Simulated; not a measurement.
# The series with 46 electrons, Pd to Cn⁶⁶⁺

The task here is to estimate one member of a computed series from the others.

Program: a radial shooting solver on a logarithmic mesh, Libxc functionals. Level of theory: Dirac Kohn-Sham, LDA (Slater exchange, Perdew-Wang correlation), spin-unpolarised, spherical densities, finite nucleus. These are calculated values, not measurements, unless marked.

## Starting point

* electrons: 46
* ions: Pd, In³⁺, Te⁶⁺, Cs⁹⁺, Ce¹²⁺, Pm¹⁵⁺, Gd¹⁸⁺, Ho²¹⁺, Yb²⁴⁺, Ta²⁷⁺, Os³⁰⁺, Au³³⁺, Pb³⁶⁺, At³⁹⁺, Ra⁴²⁺, Pa⁴⁵⁺, Pu⁴⁸⁺, Bk⁵¹⁺, Fm⁵⁴⁺, Lr⁵⁷⁺, Sg⁶⁰⁺, Mt⁶³⁺, Cn⁶⁶⁺
* configuration: [Kr] 4d10

Outer shells as boxes (Hund's rule):

[Kr] 4d10
```
[Kr] core
4d [↑↓][↑↓][↑↓][↑↓][↑↓]
```

The first run:

Settings of this run:

```text
Z 46
configuration [Kr] 4d10
relativity Dirac
functional lda,pw
spin unpolarised
j_filling average
nucleus finite rms 4.5318 fm
c 137.035999084
```

Steps of the session up to this table: Pd.

One table of the session follows, with a row left open; its other results are not shown here.

It belongs to the step «Pd». Sizes of the orbitals, from the radial functions (bohr):

```
level     <r>  outermost maximum (interpolated)  90 % within  nodes
3p3/2  0.3826                             0.339        0.576      1
3d3/2  0.3559                             0.280        0.565      0
3d5/2  0.3594                             0.283        0.570      0
4s1/2  0.9459                             0.850         1.38      3
4p1/2   1.021                             0.892         1.52      2
4p3/2       ?                                 ?            ?      ?
4d3/2   1.570                              1.09         2.62      1
4d5/2   1.607                              1.11         2.70      1
```

Estimate the missing values for 4p3/2.

The run gave: <r>: 1.054; outermost maximum (interpolated): 0.917; 90 % within: 1.57; nodes: 2. In the column «<r>» it lies between 4p1/2 (1.021) and 4d3/2 (1.570).

Timing: 23 timed runs behind this needed 0.06 to 0.07 s of wall time each (median 0.06 s), on one thread (processor not recorded).
